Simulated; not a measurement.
# TaTiSe4: a trial structure relaxed, part 2 of 2

Aim: relax a trial structure of TaTiSe4 and see where it ends.

DFT PBE, scalar-relativistic, plane waves, PAW.

## Step 4: Final relaxation

The end of the coarse run is made exact in the group found at a tolerance of 0.06 Å and reduced to its primitive cell. The moments had died out, so spin is switched off.

Input file input.yaml:

```yaml
crystal:
  lattice:
    - [-3.5542765067, 3.5542765067, 2.9264418023]
    - [3.5542765067, -3.5542765067, 2.9264418023]
    - [3.5542765067, 3.5542765067, -2.9264418023]
  atoms:
    - { symbol: Ti, position: [0.5, 0.5, 0.0] }
    - { symbol: Ta, position: [0.0, 0.0, 0.0] }
    - { symbol: Se, position: [0.2502133556, 0.2502133556, 0.5004267112] }
    - { symbol: Se, position: [0.7497866444, 0.7497866444, 0.4995732888] }
    - { symbol: Se, position: [0.2502133556, 0.7497866444, 0.0] }
    - { symbol: Se, position: [0.7497866444, 0.2502133556, 0.0] }
basis:
  ecutwfc: 420
kpoints:
  mp_grid: { grid: [8, 8, 8] }
hamiltonian:
  xc: pbe
scf:
  occupations: { method: gaussian, width: 0.1 }
output:
  forces: true
  stress: true
  eigenvalues: true
relax:
  adjacent_minimum: "off"
  f_tol: 0.01
  max_steps: 80
  cell: { stress_tol: 0.05 }
```

Run with:

```console
> dft run input.yaml --threads 1 --pin off --max-ram 2560MiB --backend cpu --events-out ev --progress --plain --runs-dir out
```

Standard output:

```text
Warning: RAYON_NUM_THREADS=1 ignored (pool sized by the plan → 1); use --threads N
Engine: dft, x86_64-unknown-linux-gnu
Pseudopotentials: kind: paw
Pseudopotential: Ti, paw, valence charge 12, recommended cutoff 420 eV (normal), Ti.paw
Pseudopotential: Ta, paw, valence charge 13, recommended cutoff 420 eV (normal), Ta.paw
Pseudopotential: Se, paw, valence charge 16, recommended cutoff 420 eV (normal), Se.paw
Functional definition: PBE
  parameter kappa = 0.804
  parameter beta = 0.06672455060314922
  exchange = pbe_x(kappa = kappa, mu = beta*pi^2/3)
  correlation = pbe_c(beta = beta)
Crystal: 6 atoms, lattice volume = 147.878 Å³
Basis set: ecut = 420 eV, 2893 PW (Γ), exchange–correlation on 80×80×80 points (8 copies of the dense FFT grid, shifted against one another)
Bands: 54, of which v1, the nominal top of the filled ones, is band 45 counted from 1 (44 counted from 0)
Symmetry: 16 space group operations
Space group: I4/mmm (ITA 139), of the structure as read, at distance tolerance 5.3e-5 Å
k-points: 59 of 512
Non-local potential: Ti, projectors of the file, l = 0: 3, l = 1: 2, l = 2: 3, l = 3: 1
Non-local potential: Ta, projectors of the file, l = 0: 3, l = 1: 2, l = 2: 2, l = 3: 1
Non-local potential: Se, projectors of the file, l = 0: 2, l = 1: 2, l = 2: 3, l = 3: 1
PAW form: soft (Blöchl's): semilocal exchange-correlation on the pseudo side does not see the compensation charge
PAW one-centre angular grid: Ti, 590 points (default); XC on 64 Gauss nodes
PAW one-centre angular grid: Ta, 590 points (default); XC on 64 Gauss nodes
PAW one-centre angular grid: Se, 590 points (default); XC on 64 Gauss nodes
Initial density: superposition of atomic densities (neutral atoms: chi_scale 0, normalization atom), corrected by the library's trained network
Initial wavefunctions: pseudopotential atomic-orbital guess
Functional: x = pbe(κ = 0.804, μ = 0.2195149727645171), c = pbe(β = 0.06672455060314922)
SCF iter   1: F=—  HF=-34309.004185 eV  |F-HF|=—  |Δ(HF+E_count)|=         —  Δρ=7.37e-3  dr2=1.72e-1  ethr=1.77e-3  ⟨swp⟩=6.0  Hψ=10970  notcnv=0
preconditioner: auto → LDOS  [metal: Δε(μ)=0.016 eV  Ē_g=7.122 eV  σ=0.100 eV  W_gap=0.09  n_scr=46 (ndim 8)  ℏωp=17.5 eV  f_vac=0.112  D(μ)=5.37/eV (n_scr^D=46)  β→1.0]
SCF iter   2: F=—  HF=-34308.992499 eV  |F-HF|=—  |Δ(HF+E_count)|=   1.17e-2  Δρ=2.01e-3  dr2=1.06e-2  ethr=1.94e-4  ⟨swp⟩=1.3  Hψ=3742  notcnv=0  defer=10
SCF iter   3: F=—  HF=-34308.992333 eV  |F-HF|=—  |Δ(HF+E_count)|=   1.67e-4  Δρ=1.01e-3  dr2=3.79e-3  ethr=1.20e-5  ⟨swp⟩=2.0  Hψ=3994  notcnv=0  defer=10
SCF iter   4: F=—  HF=-34308.992160 eV  |F-HF|=—  |Δ(HF+E_count)|=   1.73e-4  Δρ=3.49e-4  dr2=3.60e-4  ethr=4.25e-6  ⟨swp⟩=1.3  Hψ=3132  notcnv=0  defer=10
SCF iter   5: F=—  HF=-34308.992147 eV  |F-HF|=—  |Δ(HF+E_count)|=   1.31e-5  Δρ=6.64e-5  dr2=1.37e-5  ethr=4.05e-7  ⟨swp⟩=1.9  Hψ=3190  notcnv=0  defer=10
SCF iter   6: F=—  HF=-34308.992183 eV  |F-HF|=—  |Δ(HF+E_count)|=   3.62e-5  Δρ=1.35e-5  dr2=2.86e-7  ethr=1.54e-8  ⟨swp⟩=2.0  Hψ=3868  notcnv=0  defer=10
SCF iter   7: F=-34308.992183 eV  HF=-34308.992183 eV  |F-HF|=1.77e-8  |Δ(HF+E_count)|=   1.14e-8  Δρ=3.42e-6  dr2=2.70e-8  ethr=1.12e-10  ⟨swp⟩=9.4  Hψ=13265  notcnv=0
SCF 1 converged in 7 iterations: F = -34308.992183 eV  dr2 = 2.70e-8
relax step   1: F+E_penalty+E_count = -34308.99218291 eV  Δ(F+E_penalty+E_count) = +0.000e0 eV  max|allowed force component| = 6.190e-2 eV/Å  Δτ_max = 0.0000 Å  P = +0.455 GPa  Ω = 147.878 Å³  (7 SCF iters, dr2 threshold 1.00e-7 eV, accepted)
Crystal: 6 atoms, lattice volume = 148.012 Å³
Basis set: ecut = 420 eV, 2909 PW (Γ), exchange–correlation on 80×80×80 points (8 copies of the dense FFT grid, shifted against one another)
Initial density: handed on by an earlier stage of this run
Initial wavefunctions: those handed on with the density
iter 1 solved again at ethr=8.73e-6 eV; its pass at ethr=3.10e-3 eV (dr2=7.77e-3 eV) is discarded
SCF iter   1: F=—  HF=-34309.002467 eV  |F-HF|=—  |Δ(HF+E_count)|=         —  Δρ=1.76e-3  dr2=7.55e-3  ethr=8.73e-6  ⟨swp⟩=2.0  Hψ=13778  notcnv=0
preconditioner: auto → LDOS  [metal: Δε(μ)=0.006 eV  Ē_g=7.087 eV  σ=0.100 eV  W_gap=0.03  n_scr=46 (ndim 8)  ℏωp=17.5 eV  f_vac=0.113  D(μ)=6.88/eV (n_scr^D=70)  β→1.0]
SCF iter   2: F=—  HF=-34309.000992 eV  |F-HF|=—  |Δ(HF+E_count)|=   1.48e-3  Δρ=8.82e-4  dr2=1.85e-3  ethr=8.49e-6  ⟨swp⟩=2.0  Hψ=4341  notcnv=0
SCF iter   3: F=—  HF=-34309.000852 eV  |F-HF|=—  |Δ(HF+E_count)|=   1.40e-4  Δρ=2.58e-4  dr2=1.25e-4  ethr=2.08e-6  ⟨swp⟩=2.0  Hψ=3665  notcnv=0
SCF iter   4: F=—  HF=-34309.000874 eV  |F-HF|=—  |Δ(HF+E_count)|=   2.16e-5  Δρ=9.46e-5  dr2=3.94e-5  ethr=1.40e-7  ⟨swp⟩=2.0  Hψ=3880  notcnv=0
SCF iter   5: F=—  HF=-34309.000870 eV  |F-HF|=—  |Δ(HF+E_count)|=   4.12e-6  Δρ=2.16e-5  dr2=7.28e-7  ethr=4.43e-8  ⟨swp⟩=2.0  Hψ=3864  notcnv=0
SCF iter   6: F=-34309.000869 eV  HF=-34309.000870 eV  |F-HF|=1.09e-7  |Δ(HF+E_count)|=   8.79e-8  Δρ=7.52e-6  dr2=1.47e-7  ethr=6.74e-10  ⟨swp⟩=5.7  Hψ=13231  notcnv=0
SCF 2 converged in 6 iterations: F = -34309.000869 eV  dr2 = 1.47e-7
relax step   2: F+E_penalty+E_count = -34309.00086949 eV  Δ(F+E_penalty+E_count) = -8.687e-3 eV  max|allowed force component| = 4.440e-3 eV/Å  Δτ_max = 0.0075 Å  P = +0.074 GPa  Ω = 148.012 Å³  energy of the carried Pulay correction = -1.333e-5 eV  (6 SCF iters, dr2 threshold 6.00e-7 eV, accepted)
Crystal: 6 atoms, lattice volume = 148.286 Å³
iter 1 solved again at ethr=1.61e-6 eV; its pass at ethr=3.10e-3 eV (dr2=1.44e-3 eV) is discarded
SCF iter   1: F=—  HF=-34309.000969 eV  |F-HF|=—  |Δ(HF+E_count)|=         —  Δρ=6.03e-4  dr2=1.40e-3  ethr=1.61e-6  ⟨swp⟩=1.0  Hψ=10180  notcnv=0
preconditioner: auto → LDOS  [metal: Δε(μ)=0.003 eV  Ē_g=7.090 eV  σ=0.100 eV  W_gap=0.01  n_scr=46 (ndim 8)  ℏωp=17.5 eV  f_vac=0.113  D(μ)=6.63/eV (n_scr^D=62)  β→1.0]
SCF iter   2: F=—  HF=-34309.000853 eV  |F-HF|=—  |Δ(HF+E_count)|=   1.16e-4  Δρ=1.70e-4  dr2=3.65e-5  ethr=1.58e-6  ⟨swp⟩=1.3  Hψ=3229  notcnv=0
SCF iter   3: F=—  HF=-34309.000879 eV  |F-HF|=—  |Δ(HF+E_count)|=   2.56e-5  Δρ=1.01e-4  dr2=2.89e-5  ethr=4.10e-8  ⟨swp⟩=2.0  Hψ=5817  notcnv=0
SCF iter   4: F=—  HF=-34309.000876 eV  |F-HF|=—  |Δ(HF+E_count)|=   2.97e-6  Δρ=1.38e-5  dr2=3.73e-7  ethr=3.25e-8  ⟨swp⟩=2.0  Hψ=3621  notcnv=0
SCF iter   5: F=—  HF=-34309.000877 eV  |F-HF|=—  |Δ(HF+E_count)|=   1.01e-6  Δρ=4.41e-6  dr2=5.23e-8  ethr=4.19e-10  ⟨swp⟩=2.0  Hψ=4089  notcnv=0
SCF iter   6: F=-34309.000877 eV  HF=-34309.000877 eV  |F-HF|=9.53e-10  |Δ(HF+E_count)|=  4.00e-10  Δρ=1.27e-6  dr2=1.70e-9  ethr=1.76e-11  ⟨swp⟩=5.0  Hψ=11470  notcnv=0
SCF 3 converged in 6 iterations: F = -34309.000877 eV  dr2 = 1.70e-9
relax step   3: F+E_penalty+E_count = -34309.00087683 eV  Δ(F+E_penalty+E_count) = -7.345e-6 eV  max|allowed force component| = 2.335e-3 eV/Å  Δτ_max = 0.0006 Å  P = -0.047 GPa  Ω = 148.286 Å³  energy of the carried Pulay correction = -4.033e-5 eV  (6 SCF iters, dr2 threshold 1.57e-8 eV, accepted)
Crystal: 6 atoms, lattice volume = 148.190 Å³
iter 1 solved again at ethr=1.30e-7 eV; its pass at ethr=3.10e-3 eV (dr2=1.16e-4 eV) is discarded
SCF iter   1: F=—  HF=-34309.000872 eV  |F-HF|=—  |Δ(HF+E_count)|=         —  Δρ=1.54e-4  dr2=1.15e-4  ethr=1.30e-7  ⟨swp⟩=1.1  Hψ=10192  notcnv=0
preconditioner: auto → LDOS  [metal: Δε(μ)=0.006 eV  Ē_g=7.086 eV  σ=0.100 eV  W_gap=0.04  n_scr=46 (ndim 8)  ℏωp=17.5 eV  f_vac=0.112  D(μ)=6.78/eV (n_scr^D=70)  β→1.0]
SCF iter   2: F=—  HF=-34309.000862 eV  |F-HF|=—  |Δ(HF+E_count)|=   1.02e-5  Δρ=6.58e-5  dr2=6.91e-6  ethr=1.29e-7  ⟨swp⟩=2.0  Hψ=3852  notcnv=0
SCF iter   3: F=—  HF=-34309.000896 eV  |F-HF|=—  |Δ(HF+E_count)|=   3.43e-5  Δρ=2.62e-5  dr2=3.15e-6  ethr=7.77e-9  ⟨swp⟩=2.0  Hψ=5806  notcnv=0
SCF iter   4: F=—  HF=-34309.000896 eV  |F-HF|=—  |Δ(HF+E_count)|=   3.02e-7  Δρ=1.14e-5  dr2=5.05e-7  ethr=3.54e-9  ⟨swp⟩=1.8  Hψ=3308  notcnv=0
SCF iter   5: F=—  HF=-34309.000896 eV  |F-HF|=—  |Δ(HF+E_count)|=   6.42e-8  Δρ=3.04e-6  dr2=3.59e-8  ethr=5.68e-10  ⟨swp⟩=2.0  Hψ=3522  notcnv=0
SCF iter   6: F=-34309.000896 eV  HF=-34309.000896 eV  |F-HF|=4.07e-10  |Δ(HF+E_count)|=   1.47e-9  Δρ=5.28e-7  dr2=6.72e-10  ethr=7.49e-12  ⟨swp⟩=4.9  Hψ=9984  notcnv=0
SCF 4 converged in 6 iterations: F = -34309.000896 eV  dr2 = 6.72e-10
relax step   4: F+E_penalty+E_count = -34309.00089612 eV  Δ(F+E_penalty+E_count) = -1.929e-5 eV  max|allowed force component| = 3.577e-3 eV/Å  Δτ_max = 0.0004 Å  P = +0.009 GPa  Ω = 148.190 Å³  energy of the carried Pulay correction = -3.085e-5 eV  (6 SCF iters, dr2 threshold 6.67e-9 eV, accepted)
Initial wavefunctions: pseudopotential atomic-orbital guess (no wavefunctions were taken with the density)
iter 1 solved again at ethr=1.09e-7 eV; its pass at ethr=3.10e-3 eV (dr2=9.71e-5 eV) is discarded
SCF iter   1: F=—  HF=-34308.998737 eV  |F-HF|=—  |Δ(HF+E_count)|=         —  Δρ=2.13e-4  dr2=1.48e-6  ethr=1.09e-7  ⟨swp⟩=3.9  Hψ=19007  notcnv=0
preconditioner: auto → LDOS  [metal: Δε(μ)=0.006 eV  Ē_g=7.088 eV  σ=0.100 eV  W_gap=0.04  n_scr=46 (ndim 8)  ℏωp=17.5 eV  f_vac=0.112  D(μ)=6.75/eV (n_scr^D=70)  β→1.0]
SCF iter   2: F=—  HF=-34309.000941 eV  |F-HF|=—  |Δ(HF+E_count)|=   2.20e-3  Δρ=5.20e-6  dr2=1.11e-7  ethr=1.67e-9  ⟨swp⟩=2.0  Hψ=4173  notcnv=0
SCF iter   3: F=—  HF=-34309.000941 eV  |F-HF|=—  |Δ(HF+E_count)|=  6.04e-10  Δρ=2.47e-6  dr2=7.24e-9  ethr=1.24e-10  ⟨swp⟩=2.0  Hψ=4154  notcnv=0
SCF iter   4: F=—  HF=-34309.000941 eV  |F-HF|=—  |Δ(HF+E_count)|=   1.48e-9  Δρ=4.16e-7  dr2=4.42e-10  ethr=8.14e-12  ⟨swp⟩=2.0  Hψ=5768  notcnv=0
SCF iter   5: F=—  HF=-34309.000941 eV  |F-HF|=—  |Δ(HF+E_count)|=  7.28e-12  Δρ=1.50e-7  dr2=7.08e-11  ethr=1.00e-12  ⟨swp⟩=5.5  Hψ=12206  notcnv=0
SCF iter   6: F=-34309.000941 eV  HF=-34309.000941 eV  |F-HF|=1.46e-11  |Δ(HF+E_count)|=  1.46e-11  Δρ=4.63e-8  dr2=4.41e-12  ethr=1.00e-12  ⟨swp⟩=4.0  Hψ=11004  notcnv=0
SCF 5 converged in 6 iterations: F = -34309.000941 eV  dr2 = 4.41e-12
relax step   5: F+E_penalty+E_count = -34309.00094122 eV  Δ(F+E_penalty+E_count) = -4.510e-5 eV  max|allowed force component| = 3.593e-3 eV/Å  Δτ_max = 0.0000 Å  P = +0.009 GPa  Ω = 148.190 Å³  stress off target by 1.47e-2 GPa  SCF on the basis re-selected at this cell (its energy is not comparable with the rows above)  (6 SCF iters)
basis re-selected at this cell: Δ(F+E_penalty+E_count) = -4.510e-5 eV, ΔP = +0.000 GPa vs the last step (what re-selecting the basis moved, of the pressure what is left beyond the Pulay correction that the steps carried, after the strain that the cell walked since its last selection, with what the two solves' SCF thresholds leave and, on support functions, any second-order correction that the steps lacked; it is no measure of the basis error at this ecutwfc). This SCF's stress stands 1.47e-2 GPa from its target on what of the cell is left free (relax.cell.stress_tol is 5.00e-2 GPa) and its largest allowed force component is 3.59e-3 eV/Å (relax.f_tol is 1.00e-2 eV/Å): within both
SCF converged after 6 iterations
Free energy (F): -34309.000941 eV
Harris-Foulkes:  -34309.000941 eV  (|F-HF|=1.46e-11)
Internal energy: -34308.967202 eV  (E = F + TS)
E sigma→0 (E₀):  -34308.984071 eV
Entropy (-TS):   -0.033740 eV (-5.623 meV/atom)
Fermi energy:    8.899980 eV
--- Per-component energies (eV) ---
  E_band       = -1957.595145
  E_kinetic    = 1108.879232
  E_local      = -12212.876609  (includes V_loc(G=0)·N_el)
  E_nonlocal   = -2358.621479
  E_hartree    = 5814.689341
  E_xc         = -730.357959
  E_vxc        = -715.509074  (∫ρ·V_xc dr)
  E_paw        = -17089.754189  (= ΣΔE_a)
  E_vpaw       = 591.156115  (= ΣTr[D̂ρ^β])
  E_aug_tail   = -0.002124  (compensation charges beyond the density's cutoff)
  E_ewald      = -8840.923415
  E_smearing   = -0.033740  (= −TS)
  E_closure    = -0.000000  (closes the sum)
  Σ components = -34309.000941   (vs F -34309.000941, Δ=0.00e0)
--- Forces (eV/Å), atoms counted from 1 ---
  atom   1  Ti     0.00000000    -0.00000000    -0.00000000
  atom   2  Ta    -0.00000000    -0.00000000    -0.00000000
  atom   3  Se     0.00359348     0.00359348     0.00000000
  atom   4  Se    -0.00359348    -0.00359348     0.00000000
  atom   5  Se    -0.00359348     0.00359348    -0.00000000
  atom   6  Se     0.00359348    -0.00359348    -0.00000000
  max |Σ_I F_I| component: 1.73e-18 eV/Å
--- Stress (GPa, compression-positive) ---
        0.014723       0.000000       0.000000
        0.000000       0.014723       0.000000
        0.000000       0.000000      -0.002287
  P = ⅓ Tr σ = 0.0091 GPa (0.091 kbar)
--- Band table (eV; the first three rows and the last of 59) ---
  k-point 0: bands = ["-59.4856", "-48.5131", "-39.0094", "-39.0091", "-38.9915", "-38.9915", "-38.9636", "-38.9631", "-38.9584", "-38.9584", "-38.9340", "-38.9337", "-38.9291", "-38.9291", "-38.8140", "-38.8140", "-38.8138", "-38.8137", "-38.8062", "-38.8047", "-38.8047", "-38.8040", "-26.1182", "-26.1182", "-25.8468", "-24.8651", "-24.8651", "-24.5833", "-5.4836", "-4.5601", "-2.8234", "-2.8234", "3.5181", "3.5181", "4.0566", "4.6060", "4.6060", "5.2907", "5.7648", "6.7140", "7.4722", "7.4722", "8.4562", "9.6192", "9.6192", "9.8120", "10.0326", "10.2344", "10.9819", "11.0055", "11.0055", "11.0932", "11.3497", "11.6232"]
  k-point 1: bands = ["-59.4856", "-48.5131", "-39.0094", "-39.0091", "-38.9915", "-38.9914", "-38.9636", "-38.9631", "-38.9584", "-38.9584", "-38.9340", "-38.9337", "-38.9291", "-38.9291", "-38.8140", "-38.8140", "-38.8138", "-38.8137", "-38.8061", "-38.8047", "-38.8047", "-38.8040", "-26.1183", "-26.1182", "-25.8468", "-24.8652", "-24.8651", "-24.5833", "-5.4329", "-4.5695", "-2.8909", "-2.8270", "3.5116", "3.5674", "4.1658", "4.4228", "4.6489", "5.4116", "5.8678", "6.6912", "7.0584", "7.2271", "8.9291", "9.0890", "9.6169", "9.6410", "10.2184", "10.4709", "10.8053", "11.0055", "11.2273", "11.2840", "11.5048", "11.8969"]
  k-point 2: bands = ["-59.4856", "-48.5131", "-39.0096", "-39.0092", "-38.9915", "-38.9912", "-38.9635", "-38.9632", "-38.9584", "-38.9584", "-38.9340", "-38.9338", "-38.9291", "-38.9291", "-38.8143", "-38.8140", "-38.8137", "-38.8135", "-38.8059", "-38.8047", "-38.8047", "-38.8043", "-26.1185", "-26.1182", "-25.8469", "-24.8653", "-24.8651", "-24.5833", "-5.2983", "-4.6002", "-3.0466", "-2.8357", "3.4963", "3.6958", "3.8469", "4.5290", "4.7791", "5.8370", "6.0973", "6.5122", "6.5338", "6.9852", "8.3931", "9.1312", "9.6112", "9.6497", "10.1462", "10.3441", "11.0055", "11.2306", "11.2696", "11.3395", "12.3857", "12.4161"]
  k-point 58: bands = ["-59.4856", "-48.5131", "-39.0098", "-39.0098", "-38.9911", "-38.9907", "-38.9633", "-38.9633", "-38.9586", "-38.9582", "-38.9339", "-38.9339", "-38.9293", "-38.9290", "-38.8148", "-38.8148", "-38.8131", "-38.8129", "-38.8058", "-38.8051", "-38.8051", "-38.8036", "-26.1188", "-26.1188", "-25.8473", "-24.8655", "-24.8655", "-24.5832", "-4.6612", "-4.6612", "-3.6367", "-2.8402", "2.2227", "3.3426", "4.0338", "4.3452", "4.5893", "6.4871", "6.4871", "7.0747", "7.6180", "7.6180", "8.4456", "8.9432", "8.9432", "9.2366", "9.8457", "9.8457", "10.5204", "10.7674", "11.6375", "12.8474", "12.8474", "14.1574"]
--- Relaxed structure (4 steps of the walk, 4 accepted, 1 SCFs on fresh bases) ---
  F+E_penalty+E_count = -34309.00094122 eV   max|allowed force component| = 3.593e-3 eV/Å   (the final SCF, on the basis selected at the relaxed cell)
  cell:  # Å, volume = 148.1895 Å³
    - [-3.574664652249256, 3.574664652249256, 2.899257888242875]
    - [3.574664652249256, -3.574664652249256, 2.899257888242875]
    - [3.574664652249256, 3.574664652249256, -2.899257888242875]
  atoms:
    - { symbol: Ti, position: [0.5, 0.5, 1.2710066432663846e-21] }
    - { symbol: Ta, position: [1.2710066432668227e-21, 2.0569084403739513e-34, 1.2710066432670504e-21] }
    - { symbol: Se, position: [0.24936314681332644, 0.24936314681332644, 0.4987262936266529] }
    - { symbol: Se, position: [0.7506368531866735, 0.7506368531866735, 0.5012737063733471] }
    - { symbol: Se, position: [0.24936314681332655, 0.7506368531866734, 0.0] }
    - { symbol: Se, position: [0.7506368531866734, 0.24936314681332655, 0.0] }
```

Wall time 2.3 min (1 thread of Intel Xeon Platinum 8259CL at 2.50GHz (Skylake/Cascade Lake), shared host); peak memory 0.72 GiB.

Relaxation path:

| step | E - E(step 1) (eV/cell) | largest force component (eV/Å) | pressure (GPa) | volume (Å³) |
| --- | --- | --- | --- | --- |
| 1 | 0.0000 | 0.0619 | 0.45 | 147.88 |
| 2 | -0.0087 | 0.0044 | 0.07 | 148.01 |
| 3 | -0.0087 | 0.0023 | -0.05 | 148.29 |
| 4 | -0.0087 | 0.0036 | 0.01 | 148.19 |
| 5 | -0.0088 | 0.0036 | 0.01 | 148.19 |

Step 1 is the start. Step 5 repeats the geometry before it on a plane-wave basis chosen anew for that cell, so its energy need not be comparable with the rows above.

Lengths and angles in the start's conventional setting:

|  | before | after | change |
| --- | --- | --- | --- |
| a (Å) | 7.109 | 7.149 | +0.6 % |
| b (Å) | 7.109 | 7.149 | +0.6 % |
| c (Å) | 5.853 | 5.799 | -0.9 % |
| volume (Å³/atom) | 24.65 | 24.70 | +0.2 % |
| shortest distance (Å) | 2.511 | 2.521 | +0.4 % |
| space group (0.01 Å) | I4/mmm | I4/mmm | same |

Forces and stress were held to the start's 16 operations: a distortion of lower symmetry was not tested.

## Step 5: Changing settings: chi_scale 0.1, n_extra_bands 16

Input file input.yaml:

```yaml
crystal:
  lattice:
    - [-3.5746646522, 3.5746646522, 2.8992578882]
    - [3.5746646522, -3.5746646522, 2.8992578882]
    - [3.5746646522, 3.5746646522, -2.8992578882]
  atoms:
    - { symbol: Ti, position: [0.5, 0.5, 0.0] }
    - { symbol: Ta, position: [0.0, 0.0, 0.0] }
    - { symbol: Se, position: [0.2493631468, 0.2493631468, 0.4987262936] }
    - { symbol: Se, position: [0.7506368532, 0.7506368532, 0.5012737064] }
    - { symbol: Se, position: [0.2493631468, 0.7506368532, 0.0] }
    - { symbol: Se, position: [0.7506368532, 0.2493631468, 0.0] }
basis:
  ecutwfc: 420
kpoints:
  mp_grid: { grid: [8, 8, 8] }
hamiltonian:
  xc: pbe
scf:
  occupations: { method: gaussian, width: 0.1 }
  initial_density: { chi_scale: 0.1 }
  n_extra_bands: 16
output:
  forces: true
  eigenvalues: true
  stress: true
```

Run with:

```console
> dft run input.yaml --threads 1 --pin off --max-ram 2560MiB --backend cpu --events-out ev --progress --plain --runs-dir out
```

Standard output, cut to the lines that bear on the results:

```text
Warning: RAYON_NUM_THREADS=1 ignored (pool sized by the plan → 1); use --threads N
scf.n_extra_bands = 16 over 45 filled bands (N_el = 89.0): the run solves 61 bands
[...]
Pseudopotentials: kind: paw
Pseudopotential: Ti, paw, valence charge 12, recommended cutoff 420 eV (normal), Ti.paw
Pseudopotential: Ta, paw, valence charge 13, recommended cutoff 420 eV (normal), Ta.paw
Pseudopotential: Se, paw, valence charge 16, recommended cutoff 420 eV (normal), Se.paw
[...]
  atom   3  Se     0.00355228     0.00355228     0.00000000
  atom   4  Se    -0.00355228    -0.00355228     0.00000000
  atom   5  Se    -0.00355228     0.00355228     0.00000000
  atom   6  Se     0.00355228    -0.00355228     0.00000000
[...]
--- Stress (GPa, compression-positive) ---
        0.014846       0.000000      -0.000000
        0.000000       0.014846       0.000000
        0.000000      -0.000000      -0.002123
  P = ⅓ Tr σ = 0.0092 GPa (0.092 kbar)
--- Band table (eV; the first three rows and the last of 59) ---
[...]
```

It took 39 s on 1 thread of Intel Xeon Platinum 8259CL at 2.50GHz (Skylake/Cascade Lake), shared host; peak memory 0.71 GiB.

| run | ending | energy change | pressure (GPa) | gap (eV) | force (eV/Å) | cycles | time |
| --- | --- | --- | --- | --- | --- | --- | --- |
| step 4 | converged | 0 | 0.0 | 0.00 | 0.01 | - | 2.3 min |
| variant | converged | 0.0 meV/atom | 0.0 | 0.00 | 0.01 | 11 | 39 s |

With the changed start and band count the energy agrees within 0.5 meV/atom.

## Step 6: What came out

The summary covers parts 1 to 2. Changes of volume or cell count from the first structure of part 1.

| quantity | value |
| --- | --- |
| symmetry at the end (tolerance 0.05 Å) | space group I4/mmm (No. 139) |
| conventional cell | a = 7.149 Å, b = 7.149 Å, c = 5.799 Å, α = 90.00°, β = 90.00°, γ = 90.00° |
| volume | 24.70 Å³/atom |
| energy over the elements | -0.13 eV/atom |
| gap on the mesh | none (metal) |

In words: The space group I4/mmm (No. 139) is kept, and the volume per atom shrinks by 16.4 % from the first guess. It lies below the elements, which doesn't yet make it stable: competing phases were not computed in this session. No finished test with a distortion of lower symmetry is shown, so the end may be a saddle point. Spin-orbit coupling is left out for Ta. Some metallic runs here have no spin polarisation while others do, so their energies compare only roughly. Other magnetic orders were not searched.
